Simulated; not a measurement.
# ZrGeSe (PbFCl type): bands and what follows from them

Aim: the bands of ZrGeSe (PbFCl type) near the Fermi level, with what follows from them: the Fermi surface.

Method: DFT r²SCAN, scalar-relativistic, plane waves, PAW.

3 further runs of the same task are left out: 3 set aside as unsound or not needed.

### 1 Starting point

Symmetry: P4/nmm, No. 129, tetragonal system. Conventional cell: a = 3.699 Å, b = 3.699 Å, c = 8.303 Å, α = 90.00°, β = 90.00°, γ = 90.00°. Around Zr (site symmetry 4mm) lie 5 Se at 2.79 to 2.99 Å and 4 Ge at 2.86 Å. Ge (site symmetry -4m2) is surrounded by 4 Ge at 2.62 Å and 4 Zr at 2.86 Å. Se (site symmetry 4mm) is surrounded by 5 Zr at 2.79 to 2.99 Å.

Structure file:

```cif
data_structure
_symmetry_space_group_name_H-M 'P 1'
_symmetry_Int_Tables_number 1
_cell_length_a 3.6989
_cell_length_b 3.6989
_cell_length_c 8.3027
_cell_angle_alpha 90.000
_cell_angle_beta 90.000
_cell_angle_gamma 90.000
_cell_volume 113.60
loop_
_atom_site_label
_atom_site_type_symbol
_atom_site_fract_x
_atom_site_fract_y
_atom_site_fract_z
_atom_site_occupancy
Zr1 Zr 0.50000 0.00000 0.26197 1
Zr2 Zr 0.00000 0.50000 0.73803 1
Ge1 Ge 0.00000 0.00000 0.00000 1
Ge2 Ge 0.50000 0.50000 0.00000 1
Se1 Se 0.50000 0.00000 0.62180 1
Se2 Se 0.00000 0.50000 0.37820 1
```

Origin of the cell: volume kept, shape and atoms relaxed. An earlier run on this cell at r²SCAN gave 2.16 GPa at 18.933 Å³/atom (8×8×4 mesh), metallic.

### 2 Bands on a fine mesh, Fermi surface

Input file input.yaml:

```yaml
crystal:
  lattice:
    - [3.6989248644, 0.0, 0.0]
    - [0.0, 3.6989248644, 0.0]
    - [0.0, 0.0, 8.3026622652]
  atoms:
    - { symbol: Zr, position: [0.5, 0.0, 0.2619711504] }
    - { symbol: Zr, position: [0.0, 0.5, 0.7380288496] }
    - { symbol: Ge, position: [0.0, 0.0, 0.0] }
    - { symbol: Ge, position: [0.5, 0.5, 0.0] }
    - { symbol: Se, position: [0.5, 0.0, 0.6217961136] }
    - { symbol: Se, position: [0.0, 0.5, 0.3782038864] }
basis:
  ecutwfc: 500
  ecutrho_ratio: 4
kpoints:
  mp_grid: { grid: [8, 8, 4] }
hamiltonian:
  xc: r2scan
scf:
  occupations: { method: gaussian, width: 0.05 }
output:
  forces: true
  stress: true
  eigenvalues: true
  eigenstates:
    nscf_kmesh: { grid: [12, 12, 6] }
    de_dk: true
    e_range: [-2.5, 2.5]
  write_density: true
  write_potential: true
  elf: true
  volumetric_format: npy
```

Started as:

```console
$ dft run input.yaml --threads 8 --pin off --max-ram 15360MiB --backend cpu --events-out ev --progress --plain --runs-dir out
```

What it wrote:

```text
Warning: RAYON_NUM_THREADS=8 ignored (pool sized by the plan → 8); use --threads N
Engine: dft, aarch64-unknown-linux-gnu
Pseudopotentials: kind: paw
Pseudopotential: Zr, paw, valence charge 12, recommended cutoff 500 eV (meta_gga), Zr.paw
Pseudopotential: Ge, paw, valence charge 14, recommended cutoff 500 eV (meta_gga), Ge.paw
Pseudopotential: Se, paw, valence charge 16, recommended cutoff 500 eV (meta_gga), Se.paw
Functional definition: r2SCAN
  parameter k0 = 0.174
  parameter k1 = 0.065
  parameter a1 = 4.9479
  exchange = r2scan_x(k0 = k0, k1 = k1, a1 = a1)
  correlation = r2scan_c
Crystal: 6 atoms, lattice volume = 113.597 Å³
Basis set: ecut = 500 eV, 2887 PW (Γ), exchange–correlation on 108×108×256 points (64 copies of the dense FFT grid, shifted against one another)
Bands: 51, of which v1, the nominal top of the filled ones, is band 42 counted from 1 (41 counted from 0)
Symmetry: 16 space group operations
Space group: P4/nmm (ITA 129), of the structure as read, at distance tolerance 4.8e-5 Å
k-points: 45 of 256
Non-local potential: Zr, projectors of the file, l = 0: 3, l = 1: 2, l = 2: 2, l = 3: 2
Non-local potential: Ge, projectors of the file, l = 0: 2, l = 1: 2, l = 2: 3, l = 3: 1
Non-local potential: Se, projectors of the file, l = 0: 2, l = 1: 2, l = 2: 3, l = 3: 1
PAW form: soft (Blöchl's): semilocal exchange-correlation on the pseudo side does not see the compensation charge
PAW frozen core: Zr, regenerated for the run's functional (the file was generated under x = pbe(κ = 0.804, μ = 0.2195149727645171), c = pbe(β = 0.06672455060314922))
PAW frozen core: Ge, regenerated for the run's functional (the file was generated under x = pbe(κ = 0.804, μ = 0.2195149727645171), c = pbe(β = 0.06672455060314922))
PAW frozen core: Se, regenerated for the run's functional (the file was generated under x = pbe(κ = 0.804, μ = 0.2195149727645171), c = pbe(β = 0.06672455060314922))
PAW one-centre angular grid: Zr, 590 points (default); XC on 160 Gauss nodes
PAW one-centre angular grid: Ge, 590 points (default); XC on 160 Gauss nodes
PAW one-centre angular grid: Se, 590 points (default); XC on 160 Gauss nodes
Initial density: superposition of atomic densities (neutral atoms: chi_scale 0, normalization atom), corrected by the library's trained network
Initial wavefunctions: pseudopotential atomic-orbital guess
Functional: x = r2scan, c = r2scan; τ floored in thin density (d = 2e-4 eV/Å³)
SCF iter   1: F=—  HF=-27959.065202 eV  |F-HF|=—  |Δ(HF+E_count)|=         —  Δρ=9.44e-3  dr2=1.62e-1  dr2_τ=3.27e-2  ethr=1.77e-3  ⟨swp⟩=6.5  Hψ=8788  notcnv=0  defer=9
preconditioner: auto → Resta (q_TF=auto, 2.594 Å⁻¹)  ε∞=5.6  [insulator: Δε(μ)=0.066 eV  Ē_g=8.597 eV  σ=0.050 eV  W_gap=0.62  n_scr=38 (ndim 8)  ℏωp=18.4 eV  f_vac=0.000  D(μ)=0.82/eV (n_scr^D=2)  ε∞_Penn≈5.6]
SCF iter   2: F=—  HF=-27959.179019 eV  |F-HF|=—  |Δ(HF+E_count)|=   1.14e-1  Δρ=4.21e-3  dr2=2.04e-2  dr2_τ=2.63e-3  ethr=1.93e-4  ⟨swp⟩=2.6  Hψ=4121  notcnv=0  defer=95
SCF iter   3: F=—  HF=-27959.180699 eV  |F-HF|=—  |Δ(HF+E_count)|=   1.68e-3  Δρ=1.81e-3  dr2=1.97e-3  dr2_τ=1.76e-4  ethr=2.43e-5  ⟨swp⟩=2.0  Hψ=4375  notcnv=0  defer=95
SCF iter   4: F=—  HF=-27959.181753 eV  |F-HF|=—  |Δ(HF+E_count)|=   1.05e-3  Δρ=6.30e-4  dr2=2.59e-4  dr2_τ=1.49e-5  ethr=2.35e-6  ⟨swp⟩=2.0  Hψ=3280  notcnv=0  defer=95
SCF iter   5: F=—  HF=-27959.181970 eV  |F-HF|=—  |Δ(HF+E_count)|=   2.16e-4  Δρ=1.17e-4  dr2=1.59e-5  dr2_τ=4.60e-7  ethr=3.08e-7  ⟨swp⟩=2.0  Hψ=3622  notcnv=0  defer=95
SCF iter   6: F=—  HF=-27959.181976 eV  |F-HF|=—  |Δ(HF+E_count)|=   6.05e-6  Δρ=5.18e-5  dr2=2.87e-6  dr2_τ=9.35e-8  ethr=1.89e-8  ⟨swp⟩=2.0  Hψ=4002  notcnv=0  defer=95
SCF iter   7: F=—  HF=-27959.181976 eV  |F-HF|=—  |Δ(HF+E_count)|=   5.35e-7  Δρ=1.85e-5  dr2=3.27e-7  dr2_τ=2.06e-8  ethr=3.41e-9  ⟨swp⟩=2.0  Hψ=4006  notcnv=0  defer=95
SCF iter   8: F=—  HF=-27959.181976 eV  |F-HF|=—  |Δ(HF+E_count)|=   2.30e-7  Δρ=3.76e-6  dr2=1.97e-8  dr2_τ=1.17e-9  ethr=3.90e-10  ⟨swp⟩=2.0  Hψ=4008  notcnv=0  defer=95
SCF iter   9: F=—  HF=-27959.181976 eV  |F-HF|=—  |Δ(HF+E_count)|=   1.25e-8  Δρ=8.35e-7  dr2=9.19e-10  dr2_τ=7.57e-11  ethr=2.35e-11  ⟨swp⟩=2.0  Hψ=3688  notcnv=0  defer=95
SCF iter  10: F=—  HF=-27959.181976 eV  |F-HF|=—  |Δ(HF+E_count)|=  1.46e-10  Δρ=1.57e-7  dr2=2.47e-11  dr2_τ=1.28e-12  ethr=1.09e-12  ⟨swp⟩=2.0  Hψ=3999  notcnv=0  defer=95
SCF iter  11: F=-27959.181976 eV  HF=-27959.181976 eV  |F-HF|=7.28e-12  |Δ(HF+E_count)|=  2.91e-11  Δρ=3.33e-8  dr2=1.73e-12  dr2_τ=1.13e-13  ethr=1.00e-12  ⟨swp⟩=10.3  Hψ=10141  notcnv=0
SCF 1 converged in 11 iterations: F = -27959.181976 eV  dr2 = 1.73e-12
NSCF: frozen V_eff on 112 k-points
SCF converged after 11 iterations
Free energy (F): -27959.181976 eV
Harris-Foulkes:  -27959.181976 eV  (|F-HF|=7.28e-12)
Internal energy: -27959.180585 eV  (E = F + TS)
E sigma→0 (E₀):  -27959.181281 eV
Entropy (-TS):   -0.001392 eV (-0.232 meV/atom)
Fermi energy:    14.236207 eV
--- Per-component energies (eV) ---
  E_band       = -1021.993970
  E_kinetic    = 1132.095658
  E_local      = -9643.098992  (includes V_loc(G=0)·N_el)
  E_nonlocal   = -193.992190
  E_hartree    = 4407.280637
  E_xc         = -652.426061
  E_vxc        = -777.026154  (∫ρ·V_xc dr)
  E_paw        = -13858.804321  (= ΣΔE_a)
  E_vpaw       = -396.893693  (= ΣTr[D̂ρ^β])
  E_aug_tail   = -0.000361  (compensation charges beyond the density's cutoff)
  E_vtau       = 42.360496  (kinetic-family band-sum trace: ∫τ·v_τ [+ j·A + Jᵃ·Aᵃ] dr)
  E_ewald      = -9144.204399
  E_core_change = -6.030555  (= ΣΔE_core)
  E_smearing   = -0.001392  (= −TS)
  E_closure    = -0.000000  (closes the sum)
  Σ components = -27959.181976   (vs F -27959.181976, Δ=0.00e0)
--- Forces (eV/Å), atoms counted from 1 ---
  atom   1  Zr     0.00000000     0.00000000    -0.01805373
  atom   2  Zr     0.00000000     0.00000000     0.01805373
  atom   3  Ge     0.00000000     0.00000000     0.00000000
  atom   4  Ge     0.00000000     0.00000000    -0.00000000
  atom   5  Se     0.00000000     0.00000000     0.00763971
  atom   6  Se     0.00000000     0.00000000    -0.00763971
  max |Σ_I F_I| component: 8.67e-19 eV/Å
--- Stress (GPa, compression-positive) ---
        2.123008       0.000000       0.000000
        0.000000       2.123008       0.000000
        0.000000       0.000000       2.242519
  P = ⅓ Tr σ = 2.1628 GPa (21.628 kbar)
--- Band table (eV; the first three rows and the last of 45) ---
  k-point 0: bands = ["-37.3976", "-37.3971", "-35.0757", "-35.0735", "-35.0673", "-35.0660", "-35.0515", "-35.0515", "-35.0488", "-35.0488", "-35.0456", "-35.0445", "-14.7811", "-14.7435", "-14.6981", "-14.6981", "-14.6975", "-14.6975", "-11.3339", "-11.2115", "-11.0860", "-11.0599", "-11.0599", "-10.9840", "-10.9580", "-10.9580", "-10.9122", "-10.8793", "-1.5368", "-0.0346", "1.4050", "8.3928", "8.8443", "9.9935", "10.1946", "10.1946", "11.2530", "11.2530", "11.8566", "12.1243", "12.1243", "13.1355", "14.0807", "14.5471", "15.3503", "15.4708", "15.4708", "15.4916", "17.2522", "18.1139", "18.1139"]
  k-point 1: bands = ["-37.3975", "-37.3971", "-35.0757", "-35.0735", "-35.0673", "-35.0660", "-35.0515", "-35.0515", "-35.0488", "-35.0488", "-35.0456", "-35.0445", "-14.7764", "-14.7483", "-14.6996", "-14.6996", "-14.6960", "-14.6960", "-11.3339", "-11.2116", "-11.0860", "-11.0599", "-11.0599", "-10.9840", "-10.9580", "-10.9580", "-10.9122", "-10.8793", "-1.5006", "-0.1226", "1.4621", "7.9056", "9.7061", "10.0128", "10.2203", "10.2203", "11.1810", "11.1810", "11.7622", "12.1624", "12.1624", "12.4368", "14.2665", "14.7677", "15.3650", "15.4758", "15.5834", "15.5834", "16.9983", "17.9087", "17.9087"]
  k-point 2: bands = ["-37.3974", "-37.3973", "-35.0757", "-35.0735", "-35.0673", "-35.0660", "-35.0515", "-35.0515", "-35.0488", "-35.0488", "-35.0456", "-35.0445", "-14.7688", "-14.7560", "-14.7003", "-14.7003", "-14.6953", "-14.6953", "-11.3339", "-11.2116", "-11.0860", "-11.0599", "-11.0599", "-10.9840", "-10.9580", "-10.9580", "-10.9122", "-10.8793", "-1.4610", "-0.2095", "1.5149", "7.6770", "10.0332", "10.2486", "10.2486", "10.8781", "11.1110", "11.1110", "11.2174", "11.6747", "12.1958", "12.1958", "14.4581", "15.0875", "15.3859", "15.4538", "15.7132", "15.7132", "16.5933", "17.6941", "17.6941"]
  k-point 44: bands = ["-37.3810", "-37.3810", "-35.0732", "-35.0732", "-35.0650", "-35.0650", "-35.0520", "-35.0520", "-35.0487", "-35.0487", "-35.0448", "-35.0448", "-14.8312", "-14.8312", "-14.8297", "-14.8297", "-14.7232", "-14.7232", "-11.1989", "-11.1989", "-11.0775", "-11.0775", "-11.0699", "-11.0699", "-10.9491", "-10.9491", "-10.9108", "-10.9108", "-0.0409", "-0.0409", "5.5929", "5.5929", "7.8051", "7.8051", "7.8096", "7.8096", "10.2053", "10.2053", "10.4957", "10.4957", "11.6729", "11.6729", "15.6771", "15.6771", "16.9384", "16.9384", "17.1925", "17.1925", "17.7315", "17.7315", "18.9899"]
--- Fermi surface from the table of eigenstates, both spin states counted (twice the sheets' area in a run without spin) ---
  How far the three rows differ hints at the mesh's error and does not bound it.
  reading                E - E_F (eV)   area (Å⁻²)  resistivity times mean free path along x, y, z (Ω·m²), under one mean free path over the surface
  by tetrahedra               -0.0775        1.296  1.6942e-14  1.6942e-14  1.0898e-13
  by the states' slopes  not read: the table lacks a row of a band that the level cuts (widen output.eigenstates.e_range, raise output.eigenstates.top_band)
  on every second point  not read: on its mesh, or on one of the eight of every second point, the electrons fill whole bands (an insulator's do; a metal wants a denser output.eigenstates.nscf_kmesh)
```

Run time: 13 s. Hardware: 8 threads of Arm Neoverse V1, shared host; peak memory 1.1 GiB.

This gives: volume 18.933 Å³/atom, pressure 2.16 GPa, metallic.

Bands that cross the Fermi level on the 12×12×6 mesh (edges cut at 2.5 eV from it):

```
spin  band  lowest (eV)  highest (eV)
both    42        -2.50          0.04
both    43        -0.16          2.43
```

Density in a lattice plane of the grid's cell (edges 3.70 and 8.30 Å, at 0.000 of the third edge), which holds Zr and Ge and Se.

Ten even steps from '0' (0.05 e/Å³) to '9' (56.72 e/Å³):
```
1000000000
0000000000
0000000000
0000000000
0000000000
0000000000
0000141000
0000151000
0000000000
0000000000
0000000000
0000000000
0000000000
0000000000
0000000000
0000000000
0000000000
0000000000
1000000000
9200000002
```
Columns run along the first of these edges and rows up along the second, over one cell in 10 and 20 even steps from the bottom left corner. Atoms in the plane (fractional): Zr at (0.50, 0.26), Ge at (0.00, 0.00), Se at (0.50, 0.62).

ELF in the same plane.

Ten even steps from '0' (0.02) to '9' (0.86):
```
0133101331
5553000355
8741000147
5422222224
2246777642
1378878873
1488525884
0388515883
0168989861
0037999730
0002565200
0000111000
1103787301
1017858710
2118616811
5316989613
8752343257
5565101565
0145323541
2034212430
```
Columns run along the first of these edges and rows up along the second, over one cell in 10 and 20 even steps from the bottom left corner. Atoms in the plane (fractional): Zr at (0.50, 0.26), Ge at (0.00, 0.00), Se at (0.50, 0.62).

Both are smooth fields of the valence electrons: close to the nuclei they are not physical.

The highest ELF values outside the cores: 0.86 on the Se–Zr line, 1.0 Å from Se; 0.71 beside Ge, off the lines to its neighbours, 1.2 Å from Ge.

### 3 Results

| quantity | value |
| --- | --- |
| Fermi-surface area, spins summed | 1.30 Å⁻² |
| resistivity × mean free path, xx and zz | 16.94, 108.98 × 10⁻¹⁵ Ω m² |

On the fine mesh the Fermi surface has sheets from 2 bands. The area isn't converged in the mesh. No dispersion term is included, so distances between weakly bound layers or units are the least certain numbers.
